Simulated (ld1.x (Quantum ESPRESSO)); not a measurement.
# A PAW potential for Mo, from input to tests

Aim: build the potential from the settings below, then test how well it stands in for the atom: other configurations, scattering, ghost states and the plane-wave cutoff that it needs.

The numbers are computed with ld1.x (Quantum ESPRESSO) 7.5 (LDA (PW92), scalar-relativistic, spin-unpolarised reference atom).

**1. Starting point**

Typed settings, in words:

* element: molybdenum (Mo, Z = 42)
* type: PAW
* frozen core: [Ar] 3d10
* valence charge: 14
* reference configuration: 4s2 4p6 4d6 5s0 5p0
* partial waves: 4s (bound): rcut 1.70, rcutus 1.85 bohr; 5s (bound, empty): rcut 1.70, rcutus 1.85 bohr; 4p (bound): rcut 2.25, rcutus 2.45 bohr; 5p (bound, empty): rcut 2.25, rcutus 2.45 bohr; 4d (bound): rcut 1.85, rcutus 2.25 bohr; 4d channel at 1.9 Ry: rcut 1.85, rcutus 2.25 bohr
* local potential: all-electron potential smoothed inside 1.70 bohr (lloc = -1)
* core correction: Bessel-smoothed model core, default radius (core density twice the valence density)
* augmentation charge: PSQ, inside the norm-conserving radii

The outer shells as boxes (Hund's rule for the drawing; the calculation is spin-unpolarised):

```
[Ar] core
3d [↑↓][↑↓][↑↓][↑↓][↑↓]
4s [↑↓]
4p [↑↓][↑↓][↑↓]
4d [↑↓][↑ ][↑ ][↑ ][↑ ]
5s [  ]
5p [  ][  ][  ]
```

The nodes and maxima of the atom's own shells, from an earlier all-electron run, set the scale for the radii.

All-electron outer shells of the reference configuration (LDA (PW92), scalar-relativistic, ld1.x):

| shell | level (eV) | outermost node (bohr) | outermost maximum (bohr) |
| --- | --- | --- | --- |
| 3p | -376.68 | 0.17 | 0.38 |
| 3d | -219.09 | – | 0.32 |
| 4s | -62.33 | 0.51 | 0.99 |
| 4p | -36.59 | 0.52 | 1.06 |
| 5s | -3.71 | 1.35 | 3.00 |
| 4d | -2.51 | 0.53 | 1.42 |
| 5p | -0.86 | 1.56 | 4.32 |

**2. Generating the potential**

The input, Mo.in:

```
 &input
   title='Mo', zed=42., rel=1, dft='PW', iswitch=3,
   config='[Kr] 4d6 5s0 5p0',
   nld=3, rlderiv=2.65, eminld=-7.0, emaxld=5.0, deld=0.02
 /
 &inputp
   pseudotype=3, lpaw=.true., tm=.true., lloc=-1, rcloc=1.70,
   nlcc=.true., new_core_ps=.true.,
   which_augfun='PSQ', rmatch_augfun_nc=.true.,
   file_pseudopw='Mo.UPF', file_wfcaegen='ae.wfc', file_wfcncgen='nc.wfc', file_beta='beta', file_chi='chi', file_wfcusgen='us.wfc'
 /
6
4S  1  0   2.00   0.00  1.70  1.85  0.0
5S  2  0   0.00   0.00  1.70  1.85  0.0
4P  2  1   6.00   0.00  2.25  2.45  0.0
5P  3  1   0.00   0.00  2.25  2.45  0.0
4D  3  2   6.00   0.00  1.85  2.25  0.0
4D  3  2   0.00   1.90  1.85  2.25  0.0
 &test
   configts(1)='4s2 4p6 4d6 5s0 5p0'
 /
```

Run with:

```bash
ld1.x < Mo.in > Mo.out
```

What the program wrote to Mo.out (without the banner and most projector matrices):

```text
     Program LD1 v.7.5
     --------------------------- All-electron run ----------------------------

     Mo
     scalar relativistic calculation

     atomic number is 42.00
     dft =PW   lsd =0 sic =0 latt =0  beta=0.20 tr2=1.0E-14
     Exchange-correlation= PW
                           (   1   4   0   0   0   0   0)
     mesh =1229 r(mesh) = 100.71859 a.u. xmin = -7.00 dx = 0.01250
     1 Ry =  13.60569312 eV, c = 137.03599908

     n l     nl                  e(Ry)          e(Ha)          e(eV)
     1 0     1S 1( 2.00)     -1454.7659      -727.3829    -19793.0984
     2 0     2S 1( 2.00)      -205.3716      -102.6858     -2794.2231
     2 1     2P 1( 6.00)      -183.7210       -91.8605     -2499.6514
     3 0     3S 1( 2.00)       -34.7805       -17.3902      -473.2127
     3 1     3P 1( 6.00)       -27.6857       -13.8429      -376.6837
     4 0     4S 1( 2.00)        -4.5809        -2.2904       -62.3258
     4 1     4P 1( 6.00)        -2.6890        -1.3445       -36.5863
     3 2     3D 1(10.00)       -16.1026        -8.0513      -219.0873
     4 2     4D 1( 6.00)        -0.1847        -0.0924        -2.5135
     5 0     5S 1( 0.00)        -0.2729        -0.1364        -3.7126
     5 1     5P 1( 0.00)        -0.0634        -0.0317        -0.8620

     final scf error:  1.5E-15 reached in  27 iterations

     Etot =   -8088.778048 Ry,   -4044.389024 Ha, -110053.431859 eV

     Ekin =    8337.725997 Ry,    4168.862999 Ha,  113440.541261 eV
     Encl =  -19508.642481 Ry,   -9754.321241 Ha, -265428.602845 eV
     Eh   =    3320.755515 Ry,    1660.377758 Ha,   45181.180476 eV
     Exc  =    -238.617079 Ry,    -119.308540 Ha,   -3246.550751 eV

     normalization and overlap integrals

     s(1S/1S) =  1.000000  <r> =   0.0352  <r2> =    0.0017  r(max) =   0.0229
     s(2S/2S) =  1.000000  <r> =   0.1539  <r2> =    0.0279  r(max) =   0.1303
     s(2P/2P) =  1.000000  <r> =   0.1340  <r2> =    0.0219  r(max) =   0.1041
     s(3S/3S) =  1.000000  <r> =   0.4297  <r2> =    0.2116  r(max) =   0.3819
     s(3P/3P) =  1.000000  <r> =   0.4312  <r2> =    0.2165  r(max) =   0.3771
     s(4S/4S) =  1.000000  <r> =   1.1085  <r2> =    1.3959  r(max) =   0.9874
     s(4P/4P) =  1.000000  <r> =   1.2429  <r2> =    1.7787  r(max) =   1.0643
     s(3D/3D) =  1.000000  <r> =   0.4156  <r2> =    0.2078  r(max) =   0.3206
     s(4D/4D) =  1.000000  <r> =   2.1654  <r2> =    6.1216  r(max) =   1.4188
     s(5S/5S) =  1.000000  <r> =   3.6998  <r2> =   15.8298  r(max) =   3.0037
     s(5P/5P) =  1.000000  <r> =   5.6449  <r2> =   38.0335  r(max) =   4.3160

     ------------------------ End of All-electron run ------------------------

     --------------------- Generating PAW atomic setup --------------------

      Generating local potential from pseudized AE potential:
      Matching radius rcloc =   1.7000

      Local pseudo, rcloc= 1.711 Estimated cut-off energy=     8.59 Ry

      Computing core charge for nlcc:

       r > 0.72 : true rho core
      Core charge pseudized with two Bessel functions
      Integrated core pseudo-charge :  15.72
      Wfc-us  4S rcutus= 1.845  Estimated cut-off energy=    16.22 Ry
      Wfc-us  5S rcutus= 1.845  Estimated cut-off energy=    32.88 Ry
      Wfc-us  4P rcutus= 2.429  Estimated cut-off energy=    14.90 Ry
      Wfc-us  5P rcutus= 2.429  Estimated cut-off energy=    28.01 Ry
      Wfc-us  4D rcutus= 2.253  Estimated cut-off energy=    22.60 Ry
      Wfc-us  4D rcutus= 2.253  Estimated cut-off energy=    40.92 Ry

     Required augmentation: PSQ   radius:    2.450000

     Q pseudized with Bessel functions
     Expected ecutrho=     127.1050 due to l1=  2   l2=  2

     Estimated PAW energy = -354.533843 Ryd

     The PAW screened D coefficients
     5.60552     3.06681     0.00000     0.00000     0.00000     0.00000
     3.06681     1.30286     0.00000     0.00000     0.00000     0.00000
     0.00000     0.00000    -1.49311     0.70227     0.00000     0.00000
     0.00000     0.00000     0.70227     0.39404     0.00000     0.00000
     0.00000     0.00000     0.00000     0.00000    -0.19786     0.06040
     0.00000     0.00000     0.00000     0.00000     0.06040    -0.73857

     The PAW descreened D coefficients (US)
     0.87474    -0.36167     0.00000     0.00000     0.00000     0.00000
    -0.36167    -0.54833     0.00000     0.00000     0.00000     0.00000
     0.00000     0.00000     3.56052    -0.49117     0.00000     0.00000
     0.00000     0.00000    -0.49117    -1.77746     0.00000     0.00000
     0.00000     0.00000     0.00000     0.00000     0.90215     0.76614
     0.00000     0.00000     0.00000     0.00000     0.76614    -0.44245

     ------------------- End of pseudopotential generation -------------------

     [... the all-electron block is printed once more ...]


     Computing logarithmic derivative in   2.63425
     Computing logarithmic derivative in   2.63425
     Computing the partial wave expansion
     R is outside the sphere for l=    0 j= 0.00
     R is outside the sphere for l=    0 j= 0.00
     R is outside the sphere for l=    1 j= 0.00
     R is outside the sphere for l=    1 j= 0.00
     R is outside the sphere for l=    2 j= 0.00
     R is outside the sphere for l=    2 j= 0.00

     ---------------------- Testing the pseudopotential ----------------------

     Mo
     scalar relativistic calculation

     atomic number is 42.00   valence charge is 14.00
     dft = SLA  PW   NOGX NOGC   lsd =0 sic =0 latt =0  beta=0.20 tr2=1.0E-14
     mesh =1229 r(mesh) = 100.71859 xmin = -7.00 dx = 0.01250

     n l     nl             e AE (Ry)        e PS (Ry)    De AE-PS (Ry)
     1 0     4S   1( 2.00)       -4.58086       -4.58086       -0.00000
     2 1     4P   1( 6.00)       -2.68904       -2.68904        0.00000
     3 2     4D   1( 6.00)       -0.18474       -0.18474        0.00000
     2 0     5S   1( 0.00)       -0.27287       -0.27287       -0.00000
     3 1     5P   1( 0.00)       -0.06336       -0.06336       -0.00000

     eps = 3.2E-18  iter =  6

     Etot =   -8088.778048 Ry,   -4044.389024 Ha, -110053.431859 eV
     Etotps =  -354.533840 Ry,    -177.266920 Ha,   -4823.678624 eV

     Ekin =     193.969770 Ry,      96.984885 Ha,    2639.093165 eV
     Encl =    -424.578128 Ry,    -212.289064 Ha,   -5776.679713 eV
     Ehrt =     114.691597 Ry,      57.345799 Ha,    1560.458673 eV
     Ecxc =    -238.617079 Ry,    -119.308539 Ha,   -3246.550749 eV
     (Ecc =     -58.824999 Ry,     -29.412499 Ha,    -800.354884 eV)

     ---------------------- End of pseudopotential test ----------------------
```

Run time: 3.2 s. Hardware: 1 thread of Neoverse-V1, shared host. (Generation and the later configuration tests together.)

All-electron and pseudo partial waves u(r) = r·R(r), from the program's wave files:

| r (bohr) | 4d AE | 4d PS |
| --- | --- | --- |
| 0.123 | -0.1663 | 0.0013 |
| 0.245 | -0.3220 | 0.0100 |
| 0.368 | -0.2526 | 0.0325 |
| 0.490 | -0.0651 | 0.0723 |
| 0.613 | 0.1465 | 0.1309 |
| 0.735 | 0.3318 | 0.2051 |
| 0.858 | 0.4776 | 0.2911 |
| 0.980 | 0.5804 | 0.3806 |
| 1.103 | 0.6475 | 0.4674 |
| 1.225 | 0.6853 | 0.5428 |
| 1.348 | 0.7016 | 0.6023 |
| 1.470 | 0.7022 | 0.6417 |
| 1.593 | 0.6920 | 0.6612 |
| 1.715 | 0.6746 | 0.6625 |
| 1.838 | 0.6523 | 0.6495 |
| 1.960 | 0.6275 | 0.6276 |
| 2.083 | 0.6008 | 0.6011 |
| 2.205 | 0.5738 | 0.5738 |
| 2.328 | 0.5466 | 0.5466 |
| 2.450 | 0.5200 | 0.5200 |
| 2.573 | 0.4939 | 0.4939 |
| 2.695 | 0.4689 | 0.4689 |
| 2.818 | 0.4446 | 0.4446 |
| 2.940 | 0.4216 | 0.4216 |
| 3.063 | 0.3995 | 0.3995 |
| 3.185 | 0.3786 | 0.3786 |

(Part 1 of 2 ends here.)
